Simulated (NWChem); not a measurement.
**triplet B2O2: levels of theory compared**

We compute a comparison of 5 runs (UPBE/aug-cc-pVDZ, U-revPBE/aug-cc-pVDZ, UBLYP/aug-cc-pVDZ, UM06-L/aug-cc-pVDZ, UPBE0/aug-cc-pVDZ) of triplet B2O2. Input form: an ASE script.

Program for the calculation: NWChem 7.3.0.

2 further runs of the same task are left out: 2 set aside as unsound or not needed.

## (1) The structure to begin with

The species is B2O2 (4 atoms), meant as a triplet with charge 0. As SMILES of the parent species, `O=BB=O`. The shape is that of a PBE0-D4/def2-TZVP optimisation. That shape belongs to the parent species and isn't relaxed for this state.

Bond lengths: O1–B2 1.197 Å, B2–B3 1.640 Å, B3–O4 1.197 Å. Angles: O1–B2–B3 180.0°, B2–B3–O4 180.0°.

## (2) The energy at UPBE/aug-cc-pVDZ (run 1)

Contents of run.py:

```python
from ase import Atoms
from ase.calculators.nwchem import NWChem

mol = Atoms(['O', 'B', 'B', 'O'], positions=[
    [-0.743090, 0.459760, 1.817650],
    [-0.302300, 0.187070, 0.739120],
    [0.302150, -0.186920, -0.739220],
    [0.743230, -0.459920, -1.817550],
])

calc = NWChem(
    label='input',
    theory='dft',
    memory='2200 mb',
    basis='aug-cc-pVDZ',
    basispar='spherical bse',
    dft={'xc': 'xpbe96 cpbe96', 'mult': '3', 'grid': 'fine', 'convergence': 'energy 1e-08', 'iterations': '100', 'mulliken': None, 'print': 'low'},
    task='energy',
)
mol.calc = calc

print("Total energy (eV):", round(mol.get_potential_energy(), 6))
```

Run with:

```console
export ASE_NWCHEM_COMMAND="nwchem PREFIX.nwi > PREFIX.nwo"
python run.py
```

The log of the run:

```text
Total energy (eV): -5437.356734
```

The calculator wrote input.nwi:

```
title "input"

permanent_dir input

scratch_dir input

start input

geometry units angstrom nocenter noautosym noautoz
  O  -7.4309000000000003e-01 4.5976000000000000e-01 1.8176500000000000e+00
  B  -3.0230000000000001e-01 1.8706999999999999e-01 7.3912000000000000e-01
  B  3.0214999999999997e-01 -1.8692000000000000e-01 -7.3921999999999999e-01
  O  7.4322999999999995e-01 -4.5992000000000000e-01 -1.8175500000000000e+00
end

memory 2200 mb

basis spherical bse noprint
   * library aug-cc-pVDZ
end

dft
  xc xpbe96 cpbe96
  mult 3
  grid fine
  convergence energy 1e-08
  iterations 100
  mulliken
  print low
end

task dft energy
```

input.nwo:

```text
Northwest Computational Chemistry Package (NWChem) 7.3.0
             --------------------------------------------------------

           Job information
           ---------------

    nwchem branch   = 7.3.0
    use scalapack   = T
    input           = input.nwi
    prefix          = input.
    data base       = input/input.db
    status          = startup
    nproc           =        1

           Memory information
           ------------------

[... 5 lines left out ...]
    hardfail = no
[... 36 lines left out ...]
            Nuclear Dipole moment (a.u.)
[... 88 lines left out ...]
         Total DFT energy =     -199.819176027871
[... 1 line left out ...]
           Coulomb energy =      162.663739826129
[... 1 line left out ...]
 Nuclear repulsion energy =       66.762227766764
[... 42 lines left out ...]
    Atom       Charge   Shell Charges
 -----------   ------   -------------------------------------------------------
    1 O    8     0.53   0.00  0.01 -0.00 -0.00  0.35  0.13  0.01  0.00  0.03
    2 B    5     0.47   0.00  0.00  0.00  0.00  0.17  0.09  0.01  0.10  0.09
    3 B    5     0.47   0.00  0.00  0.00  0.00  0.17  0.09  0.01  0.10  0.09
    4 O    8     0.53   0.00  0.01 -0.00 -0.00  0.35  0.13  0.01  0.00  0.03

     --------------------------
     Expectation value of S2:
     --------------------------
      <S2> =      2.0029 (Exact =     2.0000)

 Task  times  cpu:       41.9s     wall:       41.9s
 Total times  cpu:       41.9s     wall:       41.9s
```

Run time: 43 s. Hardware: 1 thread of Intel Xeon Platinum 8375C at 2.90GHz (Ice Lake), shared host; peak memory 0.11 GiB.

## (3) The energy at U-revPBE/aug-cc-pVDZ (run 2)

Contents of run.py:

```python
from ase import Atoms
from ase.calculators.nwchem import NWChem

system = Atoms(['O', 'B', 'B', 'O'], positions=[
    [-0.743090, 0.459760, 1.817650],
    [-0.302300, 0.187070, 0.739120],
    [0.302150, -0.186920, -0.739220],
    [0.743230, -0.459920, -1.817550],
])

calc = NWChem(
    label='b2o2',
    theory='dft',
    memory='2200 mb',
    basis='aug-cc-pVDZ',
    basispar='spherical bse',
    dft={'xc': 'revpbe cpbe96', 'mult': '3', 'grid': 'fine', 'convergence': 'energy 1e-08', 'iterations': '100', 'mulliken': None},
    task='energy',
)
system.calc = calc

print(f"energy = {system.get_potential_energy():.6f} eV")
```

Run with:

```console
export ASE_NWCHEM_COMMAND="nwchem PREFIX.nwi > PREFIX.nwo"
python run.py
```

The log of the run:

```text
energy = -5442.151027 eV
```

The calculator wrote b2o2.nwi:

```
title "b2o2"

permanent_dir b2o2

scratch_dir b2o2

start b2o2

geometry units angstrom nocenter noautosym noautoz
  O  -7.4309000000000003e-01 4.5976000000000000e-01 1.8176500000000000e+00
  B  -3.0230000000000001e-01 1.8706999999999999e-01 7.3912000000000000e-01
  B  3.0214999999999997e-01 -1.8692000000000000e-01 -7.3921999999999999e-01
  O  7.4322999999999995e-01 -4.5992000000000000e-01 -1.8175500000000000e+00
end

memory 2200 mb

basis spherical bse noprint
   * library aug-cc-pVDZ
end

dft
  xc revpbe cpbe96
  mult 3
  grid fine
  convergence energy 1e-08
  iterations 100
  mulliken
end

task dft energy
```

b2o2.nwo:

```text
Northwest Computational Chemistry Package (NWChem) 7.3.0
             --------------------------------------------------------

           Job information
           ---------------

    nwchem branch   = 7.3.0
    use scalapack   = T
    input           = b2o2.nwi
    prefix          = b2o2.
    data base       = b2o2/b2o2.db
    status          = startup
    nproc           =        1

           Memory information
           ------------------

[... 5 lines left out ...]
    hardfail = no
[... 36 lines left out ...]
            Nuclear Dipole moment (a.u.)
[... 72 lines left out ...]
          Convergence on density requested:  1.00D-05
[... 23 lines left out ...]
          Convergence aids based upon iterative change in
[... 29 lines left out ...]
 2-e energy   =     135.906788
[... 52 lines left out ...]
           Coulomb energy =      162.674444864917
[... 657 lines left out ...]
                     DFT Final Beta Molecular Orbital Analysis
[... 751 lines left out ...]
     Multipole analysis of the density
     ---------------------------------

     L   x y z        total         alpha         beta         nuclear
     -   - - -        -----         -----         ----         -------
     0   0 0 0     -0.000000    -14.000000    -12.000000     26.000000

     1   1 0 0     -0.000119     -0.000374     -0.000444      0.000699
[... 8 lines of this table left out ...]
     2   0 0 2    -19.773443   -121.683297   -106.363327    208.273181

 Task  times  cpu:       42.9s     wall:       42.9s
 Total times  cpu:       42.9s     wall:       42.9s
```

It took 44 s on 1 thread of Intel Xeon Platinum 8375C at 2.90GHz (Ice Lake), shared host; peak memory 0.11 GiB.

Runs 3 to 4 aren't shown in full; the table further down has their settings and results.

## (4) A single-point energy at UPBE0/aug-cc-pVDZ (run 5)

Contents of b2o2.xyz:

```xyz
4
B2O2
O     -0.743090     0.459760     1.817650
B     -0.302300     0.187070     0.739120
B      0.302150    -0.186920    -0.739220
O      0.743230    -0.459920    -1.817550
```

Contents of run.py:

```python
from ase.io import read
from ase.calculators.nwchem import NWChem

atoms = read('b2o2.xyz')

calc = NWChem(
    label='b2o2',
    theory='dft',
    memory='2200 mb',
    basis='aug-cc-pVDZ',
    basispar='spherical bse',
    dft={'xc': 'pbe0', 'mult': '3', 'grid': 'fine', 'convergence': 'energy 1e-08', 'iterations': '100', 'mulliken': None},
    task='energy',
)
atoms.calc = calc

e = atoms.get_potential_energy()
print(f"E = {e:.6f} eV")
```

Run with:

```console
export ASE_NWCHEM_COMMAND="nwchem PREFIX.nwi > PREFIX.nwo"
python run.py
```

The log of the run:

```text
E = -5435.276195 eV
```

The calculator wrote b2o2.nwi:

```
title "b2o2"

permanent_dir b2o2

scratch_dir b2o2

start b2o2

geometry units angstrom nocenter noautosym noautoz
  O  -7.4309000000000003e-01 4.5976000000000000e-01 1.8176500000000000e+00
  B  -3.0230000000000001e-01 1.8706999999999999e-01 7.3912000000000000e-01
  B  3.0214999999999997e-01 -1.8692000000000000e-01 -7.3921999999999999e-01
  O  7.4322999999999995e-01 -4.5992000000000000e-01 -1.8175500000000000e+00
end

memory 2200 mb

basis spherical bse noprint
   * library aug-cc-pVDZ
end

dft
  xc pbe0
  mult 3
  grid fine
  convergence energy 1e-08
  iterations 100
  mulliken
end

task dft energy
```

b2o2.nwo:

```text
Northwest Computational Chemistry Package (NWChem) 7.3.0
             --------------------------------------------------------

           Job information
           ---------------

    nwchem branch   = 7.3.0
    use scalapack   = T
    input           = b2o2.nwi
    prefix          = b2o2.
    data base       = b2o2/b2o2.db
    status          = startup
    nproc           =        1

           Memory information
           ------------------

[... 5 lines left out ...]
    hardfail = no
[... 36 lines left out ...]
            Nuclear Dipole moment (a.u.)
[... 70 lines left out ...]
          Convergence on density requested:  1.00D-05
[... 25 lines left out ...]
          Convergence aids based upon iterative change in
[... 29 lines left out ...]
 2-e energy   =     135.906788
[... 52 lines left out ...]
           Coulomb energy =      162.527315071342
[... 656 lines left out ...]
                     DFT Final Beta Molecular Orbital Analysis
[... 750 lines left out ...]
     Multipole analysis of the density
     ---------------------------------

     L   x y z        total         alpha         beta         nuclear
     -   - - -        -----         -----         ----         -------
     0   0 0 0     -0.000000    -14.000000    -12.000000     26.000000

     1   1 0 0     -0.000199     -0.000392     -0.000506      0.000699
[... 8 lines of this table left out ...]
     2   0 0 2    -19.412362   -121.620382   -106.065161    208.273181

 Task  times  cpu:       44.1s     wall:       44.1s
 Total times  cpu:       44.1s     wall:       44.1s
```

Run time: 46 s. Hardware: 1 thread of Intel Xeon Platinum 8375C at 2.90GHz (Ice Lake), shared host; peak memory 0.11 GiB.

## (5) Overview of the runs

```csv
run,level,energy (Eh),⟨S²⟩,wall time
1,UPBE/aug-cc-pVDZ,-199.819176,2.003,43 s
2,U-revPBE/aug-cc-pVDZ,-199.995363,2.003,44 s
3,UBLYP/aug-cc-pVDZ,-200.025305,2.003,43 s
4,UM06-L/aug-cc-pVDZ,-200.024011,2.006,2.8 min
5,UPBE0/aug-cc-pVDZ,-199.742718,2.008,46 s
```

## (6) Outcome

```
                                 quantity          value
                      run 5: total energy  -199.74272 Eh
                     run 5: dipole moment         0.00 D
run 5: HOMO energy (highest over α and β)       -5.14 eV
                              run 5: ⟨S²⟩          2.008
```

What this shows: Totals of different functionals can't be ranked against each other. All runs together took 5.7 min, the longest 2.8 min.
